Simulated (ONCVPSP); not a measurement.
# How the qcut of the s channel shapes an ONCV potential for Au, part 2 of 3

One potential is built and tested. Then the qcut of the s channel is changed, to learn what it costs or gains.

ONCVPSP 4.0.1; first potential BLYP, fully relativistic. Step numbers count through all parts.

## Step 5: Convergence and ghost test

From the same output: the cutoffs (Ha) at which the residual kinetic energy of the hardest occupied pseudo-wave falls to 1 and 0.1 mHa per electron are 21 Ha and 28 Ha.

The program's own ghost test: GHOST(-) flagged for p3/2 at -70.9 eV; GHOST(+) flagged for s at 23.6 eV, p3/2 at 88.7 eV, p1/2 at 60.4 eV.

Cutoff (Ha) at which the first wave of each channel reaches a given error (Ha per electron):

| error | s | p | d |
| --- | --- | --- | --- |
| 1.0e-02 | 2.4 | 0.9 | 15.7 |
| 3.2e-03 | 3.2 | 6.0 | 18.1 |
| 1.0e-03 | 4.1 | 18.3 | 20.4 |
| 3.2e-04 | 8.2 | 26.8 | 22.4 |
| 1.0e-04 | 28.2 | 29.9 | 24.3 |
| 3.2e-05 | 34.2 | 33.0 | 25.8 |
| 1.0e-05 | 47.3 | 41.9 | 27.3 |

## Step 6: Changed: qcut of the s channel (1/bohr) = 1.6

File Au.dat:

```
# ATOM AND REFERENCE CONFIGURATION
# atsym  z   nc   nv     iexc    psfile
  Au 79.00   12    2  -106131      upf
#
#   n    l    f
    1    0    2.00
    2    0    2.00
    2    1    6.00
    3    0    2.00
    3    1    6.00
    3    2   10.00
    4    0    2.00
    4    1    6.00
    4    2   10.00
    4    3   14.00
    5    0    2.00
    5    1    6.00
    5    2   10.00
    6    0    1.00
#
# PSEUDOPOTENTIAL AND OPTIMIZATION
# lmax
    2
#
#   l,   rc,      ep,       ncon, nbas, qcut
    0    2.40    0.00    3    8    1.60
    1    2.20    0.04    4    7    3.60
    2    1.70    0.00    4    9    7.80
#
# LOCAL POTENTIAL
# lloc, lpopt,  rc(5),   dvloc0
    4    5    1.70    0.00
#
# VANDERBILT-KLEINMAN-BYLANDER PROJECTORs
# l, nproj, debl
    0    2    2.80
    1    2    1.80
    2    2    1.70
#
# MODEL CORE CHARGE
# icmod, fcfact, rcfact
    3    4.00    1.20
#
# LOG DERIVATIVE ANALYSIS
# epsh1, epsh2, depsh
   -2.00    5.00    0.02
#
# OUTPUT GRID
# rlmax, drl
    6.00    0.01
#
# TEST CONFIGURATIONS
# ncnf
    4
# nvcnf
#   n    l    f
    2
    5    2   10.00
    6    0    0.00
#
    2
    5    2    9.00
    6    0    0.00
#
    2
    5    2    8.00
    6    0    0.00
#
    3
    5    2    9.00
    6    0    1.00
    6    1    1.00
#
```

Started as:

```sh
$ oncvpspr.x < Au.dat > Au.out
```

Output in Au.out (without the consistency checks and plot data):

```text
ONCVPSP  (Optimized Norm-Conservinng Vanderbilt PSeudopotential)
relativistic version 4.0.1

[... all-electron levels as in step 2 ...]

Begin loop to  construct optimized pseudo wave functions
and semi-local pseudopoentials for all angular momenta

   Wellstate for l =  0  n =  8 kap= -1
     eigenvalue =   2.5871
     asymptotic potential =   3.0871
     half-point radius =  3.8964

Calculating optimized projector #   1

 for l=   0

    Fraction of norm inside rc  0.377370
    Optimizing pswf for qcut=   1.60 a_B^-1,  ecut=   1.28 Ha
    Residual kinetic energy error=  1.97D-02 Ha

    Energy error per electron        Cutoff
         Ha          eV             Ha
         0.01000     0.27211        2.33
         0.00100     0.02721       29.03
         0.00010     0.00272       47.41
         0.00001     0.00027       97.76

Calculating optimized projector #   2

 for l=   0

    Fraction of norm inside rc  0.157293
    Optimizing pswf for qcut=   1.60 a_B^-1,  ecut=   1.28 Ha
    Residual kinetic energy error=  7.08D-01 Ha

    Energy error per electron        Cutoff
         Ha          eV             Ha
         0.01000     0.27211        9.19
         0.00100     0.02721       32.37
         0.00010     0.00272       43.30
         0.00001     0.00027       66.60

   Wellstate for l =  1  n =  6 kap= -2
     eigenvalue =   0.0400
     asymptotic potential =   0.5400
     half-point radius =  6.5170

   Wellstate for l =  1  n =  7 kap= -2
     eigenvalue =   1.8400
     asymptotic potential =   2.3400
     half-point radius =  3.4569

Calculating optimized projector #   1

 for l=   1

    Fraction of norm inside rc  0.097512
    Optimizing pswf for qcut=   3.60 a_B^-1,  ecut=   6.46 Ha
    Residual kinetic energy error=  2.82D-03 Ha

    Energy error per electron        Cutoff
         Ha          eV             Ha
         0.01000     0.27211        0.95
         0.00100     0.02721       18.34
         0.00010     0.00272       29.86
         0.00001     0.00027       41.90

Calculating optimized projector #   2

 for l=   1

    Fraction of norm inside rc  0.263922
    Optimizing pswf for qcut=   3.60 a_B^-1,  ecut=   6.46 Ha
    Residual kinetic energy error=  4.27D-02 Ha

    Energy error per electron        Cutoff
         Ha          eV             Ha
         0.01000     0.27211        9.40
         0.00100     0.02721       36.01
         0.00010     0.00272       43.15
         0.00001     0.00027       58.37

   Wellstate for l =  1  n =  6 kap=  1
     eigenvalue =   0.0400

   Wellstate for l =  1  n =  7 kap=  1
     eigenvalue =   1.8035

Calculating optimized projector #   1

 for l=   1

    Fraction of norm inside rc  0.148040
    Optimizing pswf for qcut=   3.60 a_B^-1,  ecut=   6.46 Ha
    Residual kinetic energy error=  2.40D-04 Ha

    Energy error per electron        Cutoff
         Ha          eV             Ha
         0.01000     0.27211        0.99
         0.00100     0.02721        4.01
         0.00010     0.00272       22.93
         0.00001     0.00027       31.11

Calculating optimized projector #   2

 for l=   1

    Fraction of norm inside rc  0.288402
    Optimizing pswf for qcut=   3.60 a_B^-1,  ecut=   6.46 Ha
    Residual kinetic energy error=  5.00D-02 Ha

    Energy error per electron        Cutoff
         Ha          eV             Ha
         0.01000     0.27211       28.61
         0.00100     0.02721       40.77
         0.00010     0.00272       48.99
         0.00001     0.00027       72.10

   Wellstate for l =  2  n =  7 kap= -3
     eigenvalue =   1.4721
     asymptotic potential =   1.9721
     half-point radius =  4.7035

Calculating optimized projector #   1

 for l=   2

    Fraction of norm inside rc  0.612199
    Optimizing pswf for qcut=   7.80 a_B^-1,  ecut=  30.41 Ha
    Residual kinetic energy error=  7.61D-07 Ha

    Energy error per electron        Cutoff
         Ha          eV             Ha
         0.01000     0.27211       15.69
         0.00100     0.02721       20.38
         0.00010     0.00272       24.30
         0.00001     0.00027       27.29

Calculating optimized projector #   2

 for l=   2

    Fraction of norm inside rc  0.075521
    Optimizing pswf for qcut=   7.80 a_B^-1,  ecut=  30.41 Ha
    Residual kinetic energy error=  4.51D-07 Ha

    Energy error per electron        Cutoff
         Ha          eV             Ha
         0.01000     0.27211       14.12
         0.00100     0.02721       19.03
         0.00010     0.00272       23.23
         0.00001     0.00027       26.45

   Wellstate for l =  2  n =  7 kap=  2
     eigenvalue =   1.4161

Calculating optimized projector #   1

 for l=   2

    Fraction of norm inside rc  0.657217
    Optimizing pswf for qcut=   7.80 a_B^-1,  ecut=  30.41 Ha
    Residual kinetic energy error=  1.97D-06 Ha

    Energy error per electron        Cutoff
         Ha          eV             Ha
         0.01000     0.27211       16.63
         0.00100     0.02721       21.49
         0.00010     0.00272       25.13
         0.00001     0.00027       28.30

Calculating optimized projector #   2

 for l=   2

    Fraction of norm inside rc  0.072786
    Optimizing pswf for qcut=   7.80 a_B^-1,  ecut=  30.41 Ha
    Residual kinetic energy error=  1.02D-06 Ha

    Energy error per electron        Cutoff
         Ha          eV             Ha
         0.01000     0.27211       14.82
         0.00100     0.02721       19.90
         0.00010     0.00272       24.20
         0.00001     0.00027       27.49

Construct Vanderbilt / Kleinmman-Bylander projectors

B matrix Hermiticity error, ll=  0  kap= -1
   1   2   -1.8633D-04

  Orthonormal projector coefficients  7.2300E+00  2.1563E+00

B matrix Hermiticity error, ll=  1  kap= -2
   1   2    1.0301D-04

  Orthonormal projector coefficients -9.6523E+00  2.3106E+00

B matrix Hermiticity error, ll=  1  kap=  1
   1   2    1.1544D-04

  Orthonormal projector coefficients  8.9065E+00  1.5846E+00

B matrix Hermiticity error, ll=  2  kap= -3
   1   2   -1.8070D-04

  Orthonormal projector coefficients -6.3997E-01  5.3912E-01

B matrix Hermiticity error, ll=  2  kap=  2
   1   2   -1.9327D-04

  Orthonormal projector coefficients -1.0137E+00 -8.7325E-01

 Orthonormal scalar projector coefficients, l =  1
 -6.3887E+00  3.4975E+00  1.4928E+00  8.6704E-04

 Orthonormal spin-orbit projector coefficients, l =  1
 -6.5469E+00 -5.6883E+00  3.5545E-01 -8.7393E-03

 Orthonormal scalar projector coefficients, l =  2
 -7.3146E-01 -1.9796E-01  1.1418E-01 -5.2742E-05

 Orthonormal spin-orbit projector coefficients, l =  2
  5.9551E-01  1.0547E-01  1.3896E-02 -4.4402E-04

Model core correction analysis
  based on d2Exc/dn_idn_j

d2excae - all-electron derivatives

   -1.304454D-02   -7.183371D-03
   -7.183024D-03   -1.660070D-02

d2excps - pseudofunction derivatives with no core correction

   -2.420525D-02   -1.123860D-02
   -1.123788D-02   -2.071501D-02

rms 2nd derivative error    6.602570E-03

rmatch, rhocmatch    1.2253    5.0467

Teter function model core charge with specified parameters

d2excps - pseudofunction derivatives with core correction

   -2.018901D-02   -1.051468D-02
   -1.051386D-02   -2.079010D-02

rms 2nd derivative error    4.764102E-03

Pseudoatom total energy  -33.605186

Diagnostic tests using Vanderbilt-Kleinman-Bylander pseudopotentials
  relativistic with J = L +/- 1/2 projectors

   l  kap   rcore       rmatch      e in        delta e    norm test   slope test

   0  -1   2.4088264   2.4819636  -0.2128597   0.0001460   1.0001776   1.0041983
   0  -1   2.4088264   2.4819636   2.5871403   0.0001051   1.0000773   1.0000773

   1  -2   2.2020937   2.2689540   0.0400000   0.0000030   1.0003094   1.0003094
   1   1   2.2020937   2.2689540   0.0035329   0.0000034   1.0000817   1.0000817
run_diag_r: lschvkbbe ERROR   2   1  -2  60  1.84000000E+00  1.60600000E+00
   1  -2   2.2020937   2.2689540   1.8400000  -0.2340000   0.1360078   0.1995906
   1   1   2.2020937   2.2689540   1.7303752   0.0000043   1.0003785   1.0003785

   2  -3   1.7026392   1.7543350  -0.2278659   0.0000083   1.0000935   1.0001566
   2   2   1.7026392   1.7543350  -0.2839089  -0.0001125   1.0002413   0.9999922
   2  -3   1.7026392   1.7543350   1.4721342   0.0000423   1.0003614   1.0003614
   2   2   1.7026392   1.7543350   1.4580774  -0.0002846   1.0000966   1.0000966

Diagnostic tests using Vanderbilt-Kleinman-Bylander pseudopotentials
  relativistic with scalar and spin-orbit non-local projectors

   l  kap   rcore       rmatch      e in        delta e    norm test   slope test

   0  -1   2.4088264   2.4819636  -0.2128597   0.0001460   1.0001776   1.0041983
   0  -1   2.4088264   2.4819636   2.5871403   0.0001051   1.0000773   1.0000773

   1  -2   2.2020937   2.2689540   0.0400000  -0.0000023   1.0003098   1.0003098
   1   1   2.2020937   2.2689540   0.0035329  -0.0000008   1.0000817   1.0000817
run_diag_r: lschvkbbe ERROR   2   1  -2  60  1.84000000E+00  1.60600000E+00
   1  -2   2.2020937   2.2689540   1.8400000  -0.2340000   0.1359797   0.1995485
   1   1   2.2020937   2.2689540   1.7303752  -0.0000020   1.0003840   1.0003840

   2  -3   1.7026392   1.7543350  -0.2278659   0.0000688   1.0001113   1.0003293
   2   2   1.7026392   1.7543350  -0.2839089  -0.0001956   1.0002233   0.9998054
   2  -3   1.7026392   1.7543350   1.4721342   0.0000561   1.0003792   1.0003792
   2   2   1.7026392   1.7543350   1.4580774  -0.0002963   1.0000765   1.0000765

Ghost test for J = L + 1/2

 Testing for bound ghosts
   n   l    E NL Schr. Eq   E Basis Diag.   E Cutoff

   1   0       -0.212714       -0.210113     44.95

       1                       -2.605221     45.26  WARNING - GHOST(-)
   2   1       -0.026466        0.025256     45.26

   3   2       -0.227858       -0.224607    152.90

 Testing for highly-localized positive-energy ghosts
       l    <radius>/rc     E Basis Diag.   E Cutoff

       0        0.733135        0.880262     44.95  WARNING - GHOST(+)

       1        0.660293        3.258334     45.26  WARNING - GHOST(+)

Ghost test for J = L - 1/2

 Testing for bound ghosts
   n   l    E NL Schr. Eq   E Basis Diag.   E Cutoff

   1   0       -0.212714       -0.210113     44.95

   2   1       -0.044236       -0.010028     45.26

   3   2       -0.284021       -0.281931    152.90

 Testing for highly-localized positive-energy ghosts
       l    <radius>/rc     E Basis Diag.   E Cutoff

       0        0.733135        0.880262     44.95  WARNING - GHOST(+)

       1        0.811420        2.219562     45.26  WARNING - GHOST(+)

Test configuration 0

   n   l kap    f        eae           eps        diff
   1   0  -1  2.0000-2964.35449874
   2   0  -1  2.0000 -522.59989462
   2   1  -2  4.0000 -433.59808214
   2   1   1  2.0000 -501.08615187
   3   0  -1  2.0000 -123.32325655
   3   1  -2  4.0000  -98.77302517
   3   1   1  2.0000 -113.66517331
   3   2  -3  6.0000  -79.56316617
   3   2   2  4.0000  -82.76335550
   4   0  -1  2.0000  -26.75479429
   4   1  -2  4.0000  -19.06597859
   4   1   1  2.0000  -22.63869009
   4   2  -3  6.0000  -11.67403896
   4   2   2  4.0000  -12.33911905
   4   3  -4  8.0000   -2.90729184
   4   3   3  6.0000   -3.04736596
   5   0  -1  2.0000   -3.97262027
   5   1  -2  4.0000   -2.03014923
   5   1   1  2.0000   -2.63812410
   5   2  -3  6.0000   -0.22786586   -0.22785759    8.26E-06
   5   2   2  4.0000   -0.28390894   -0.28402148   -1.13E-04
   6   0  -1  1.0000   -0.21285973   -0.21271370    1.46E-04

    Total energies and differences
      AE_ref= -1.90491262E+04  AE_tst= -1.90491262E+04  dif=  0.00E+00
      PS_ref= -3.36051864E+01  PS_tst= -3.36051864E+01  dif=  1.21E-13
      PSP excitation error= -1.21E-13

Test configuration 1

   n   l kap    f        eae           eps        diff
   1   0  -1  2.0000-2964.66891422
   2   0  -1  2.0000 -522.91097861
   2   1  -2  4.0000 -433.90917351
   2   1   1  2.0000 -501.39749403
   3   0  -1  2.0000 -123.63488275
   3   1  -2  4.0000  -99.08466694
   3   1   1  2.0000 -113.97677844
   3   2  -3  6.0000  -79.87454650
   3   2   2  4.0000  -83.07470723
   4   0  -1  2.0000  -27.06687148
   4   1  -2  4.0000  -19.37804821
   4   1   1  2.0000  -22.95075245
   4   2  -3  6.0000  -11.98601784
   4   2   2  4.0000  -12.65110061
   4   3  -4  8.0000   -3.21934533
   4   3   3  6.0000   -3.35940966
   5   0  -1  2.0000   -4.28610291
   5   1  -2  4.0000   -2.34548701
   5   1   1  2.0000   -2.95245961
   5   2  -3  6.0000   -0.53840000   -0.53897998   -5.80E-04
   5   2   2  4.0000   -0.59591838   -0.59670226   -7.84E-04
   6   0  -1  0.0000   -0.48984651   -0.48984651    0.00E+00

    Total energies and differences
      AE_ref= -1.90491262E+04  AE_tst= -1.90487776E+04  dif=  3.49E-01
      PS_ref= -3.36051864E+01  PS_tst= -3.32570891E+01  dif=  3.48E-01
      PSP excitation error=  4.33E-04

Test configuration 2

   n   l kap    f        eae           eps        diff
   1   0  -1  2.0000-2965.15450200
   2   0  -1  2.0000 -523.39798445
   2   1  -2  4.0000 -434.39616927
   2   1   1  2.0000 -501.88440467
   3   0  -1  2.0000 -124.12081618
   3   1  -2  4.0000  -99.57057078
   3   1   1  2.0000 -114.46276530
   3   2  -3  6.0000  -80.36069932
   3   2   2  4.0000  -83.56090113
   4   0  -1  2.0000  -27.55216932
   4   1  -2  4.0000  -19.86329241
   4   1   1  2.0000  -23.43605352
   4   2  -3  6.0000  -12.47125966
   4   2   2  4.0000  -13.13636476
   4   3  -4  8.0000   -3.70419486
   4   3   3  6.0000   -3.84430221
   5   0  -1  2.0000   -4.76600380
   5   1  -2  4.0000   -2.81745036
   5   1   1  2.0000   -3.42915169
   5   2  -3  5.4000   -0.97565466   -0.97816837   -2.51E-03
   5   2   2  3.6000   -1.03823111   -1.04123066   -3.00E-03
   6   0  -1  0.0000   -0.84150822   -0.84150822    0.00E+00

    Total energies and differences
      AE_ref= -1.90491262E+04  AE_tst= -1.90480010E+04  dif=  1.13E+00
      PS_ref= -3.36051864E+01  PS_tst= -3.24789584E+01  dif=  1.13E+00
      PSP excitation error= -1.08E-03

Test configuration 3

   n   l kap    f        eae           eps        diff
   1   0  -1  2.0000-2965.70319120
   2   0  -1  2.0000 -523.94858225
   2   1  -2  4.0000 -434.94678434
   2   1   1  2.0000 -502.43494910
   3   0  -1  2.0000 -124.66892039
   3   1  -2  4.0000 -100.11860784
   3   1   1  2.0000 -115.01100799
   3   2  -3  6.0000  -80.90923744
   3   2   2  4.0000  -84.10953216
   4   0  -1  2.0000  -28.09859475
   4   1  -2  4.0000  -20.40952915
   4   1   1  2.0000  -23.98247788
   4   2  -3  6.0000  -13.01741620
   4   2   2  4.0000  -13.68259407
   4   3  -4  8.0000   -4.24952059
   4   3   3  6.0000   -4.38971963
   5   0  -1  2.0000   -5.30184750
   5   1  -2  4.0000   -3.34156490
   5   1   1  2.0000   -3.96016478
   5   2  -3  4.8000   -1.46036327   -1.46722467   -6.86E-03
   5   2   2  3.2000   -1.52819565   -1.53594216   -7.75E-03
   6   0  -1  0.0000   -1.22872763   -1.22872763    0.00E+00

    Total energies and differences
      AE_ref= -1.90491262E+04  AE_tst= -1.90467605E+04  dif=  2.37E+00
      PS_ref= -3.36051864E+01  PS_tst= -3.12336948E+01  dif=  2.37E+00
      PSP excitation error= -5.81E-03

Test configuration 4

   n   l kap    f        eae           eps        diff
   1   0  -1  2.0000-2964.53678812
   2   0  -1  2.0000 -522.78544189
   2   1  -2  4.0000 -433.78356522
   2   1   1  2.0000 -501.27136699
   3   0  -1  2.0000 -123.50814418
   3   1  -2  4.0000  -98.95788525
   3   1   1  2.0000 -113.85007862
   3   2  -3  6.0000  -79.74832354
   3   2   2  4.0000  -82.94854517
   4   0  -1  2.0000  -26.93925220
   4   1  -2  4.0000  -19.25043211
   4   1   1  2.0000  -22.82315647
   4   2  -3  6.0000  -11.85856595
   4   2   2  4.0000  -12.52364838
   4   3  -4  8.0000   -3.09157185
   4   3   3  6.0000   -3.23167402
   5   0  -1  2.0000   -4.15315233
   5   1  -2  4.0000   -2.20373816
   5   1   1  2.0000   -2.81582571
   5   2  -3  5.4000   -0.37268167   -0.37409254   -1.41E-03
   5   2   2  3.6000   -0.43301137   -0.43483394   -1.82E-03
   6   0  -1  1.0000   -0.29699731   -0.29843848   -1.44E-03
   6   1  -2  0.6667   -0.06872114   -0.06824980    4.71E-04
   6   1   1  0.3333   -0.09726190   -0.09662427    6.38E-04

    Total energies and differences
      AE_ref= -1.90491262E+04  AE_tst= -1.90488582E+04  dif=  2.68E-01
      PS_ref= -3.36051864E+01  PS_tst= -3.33364031E+01  dif=  2.69E-01
      PSP excitation error= -8.29E-04
```

It took 6.3 s on 1 thread, shared host.

Excitation and ionisation energies from 5d10 6s1, with the error of the potential.

| valence configuration | charge | ΔE all-electron (eV) | error AE − PS (meV) |
| --- | --- | --- | --- |
| 5d10 6s0 | +1 | 9.484 | +12 |
| 5d9 6s0 | +2 | 30.617 | -29 |
| 5d8 6s0 | +3 | 64.373 | -158 |
| 5d9 6s1 6p1 | 0 | 7.291 | -23 |

With this change the loose cutoff goes from 21 Ha to 29 Ha, the largest test error goes from -59 to -158 meV and a bound ghost remains (p3/2).

(Part 2 of 3 ends here.)
